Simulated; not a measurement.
# Hf2Te3: a trial structure relaxed, part 4 of 4

Aim: relax Hf2Te3 from this start, Mg3P2 type (Pn-3m, No. 224), and see where it ends.

DFT PBE, scalar-relativistic, plane waves, PAW.

## 5. A further run, with the input changed

The input, input.yaml:

```yaml
crystal:
  lattice:
    - [6.8952413821, 0.0, 0.0]
    - [0.0, 6.8952413821, 0.0]
    - [0.0, 0.0, 6.8952413821]
  atoms:
    - { symbol: Hf, position: [0.25, 0.25, 0.25] }
    - { symbol: Hf, position: [0.25, 0.75, 0.75] }
    - { symbol: Hf, position: [0.75, 0.75, 0.25] }
    - { symbol: Hf, position: [0.75, 0.25, 0.75] }
    - { symbol: Te, position: [0.0, 0.5, 0.5] }
    - { symbol: Te, position: [0.0, 0.5, 0.0] }
    - { symbol: Te, position: [0.5, 0.0, 0.5] }
    - { symbol: Te, position: [0.0, 0.0, 0.5] }
    - { symbol: Te, position: [0.5, 0.0, 0.0] }
    - { symbol: Te, position: [0.5, 0.5, 0.0] }
basis:
  ecutwfc: 420
kpoints:
  mp_grid: { grid: [6, 6, 6] }
hamiltonian:
  xc: pbe
scf:
  occupations: { method: gaussian, width: 2.0 }
  max_iter: 80
output:
  forces: true
  eigenvalues: true
  stress: true
```

On the command line:

```console
> dft run input.yaml --threads 1 --pin off --max-ram 2560MiB --backend cpu --events-out ev --progress --plain --runs-dir out
```

Log, shortened:

```text
Warning: RAYON_NUM_THREADS=1 ignored (pool sized by the plan → 1); use --threads N
band count auto-derived: 155 (N_el = 200.0; filled up to band 100; 120 by the electrons, moments and atoms)
[...]
Pseudopotentials: kind: paw
Pseudopotential: Hf, paw, valence charge 26, recommended cutoff 420 eV (normal), Hf.paw
Pseudopotential: Te, paw, valence charge 16, recommended cutoff 420 eV (normal), Te.paw
Functional definition: PBE
[...]
  atom   5  Te    -0.00000000     0.00000000    -0.00000000
  atom   6  Te    -0.00000000     0.00000000    -0.00000000
  atom   7  Te    -0.00000000    -0.00000000     0.00000000
  atom   8  Te     0.00000000    -0.00000000    -0.00000000
[...]
--- Stress (GPa, compression-positive) ---
        2.007171      -0.000000       0.000000
        0.000000       2.007171       0.000000
        0.000000       0.000000       2.007171
  P = ⅓ Tr σ = 2.0072 GPa (20.072 kbar)
--- Band table (eV; the first three rows and the last of 20) ---
[...]
```

Wall time 1.7 min (1 thread of an x86-64 CPU, shared host); peak memory 1.1 GiB.

## 6. Checking the result

The program finished normally. Convergence says nothing about whether the input makes sense.

In the input, scf.occupations.width is 2.0. A smearing of this width stands for electrons at many thousands of kelvin; it empties bonding states and fills antibonding ones.

To undo it: set scf.occupations.width to 0.1.

```tsv
run	ending	energy change	pressure (GPa)	gap (eV)	force (eV/Å)	cycles	time
step 4	converged	0	0.0	0.00	0.00	-	5.8 min
altered	converged	-100.1 meV/atom (σ→0)	2.0	0.00	0.00	8	1.7 min
```

Changing the smearing moves the energy by -100.1 meV/atom (σ→0 values), and the pressure goes from 0.0 to 2.0 GPa.

## 7. Results

What follows sums up all 4 parts. Changes of volume or cell count from the first structure of part 1.

Formation energies count from the elements, computed with the same settings in runs not shown here.

| quantity | value |
| --- | --- |
| cell | a = 6.895 Å, b = 6.895 Å, c = 6.895 Å, α = 90.00°, β = 90.00°, γ = 90.00° |
| space group | Pn-3m (No. 224) |
| volume | 32.78 Å³/atom |
| gap on the mesh | none (metal) |
| formation energy from the elements | -0.049 eV/atom |

What this shows: The space group stayed Pn-3m, and from the first guess the volume went from 30.06 to 32.78 Å³/atom. With -0.05 eV/atom it lies under the elements, which doesn't yet make it stable against other compounds of them. Spin-orbit coupling is left out for Hf, Te.
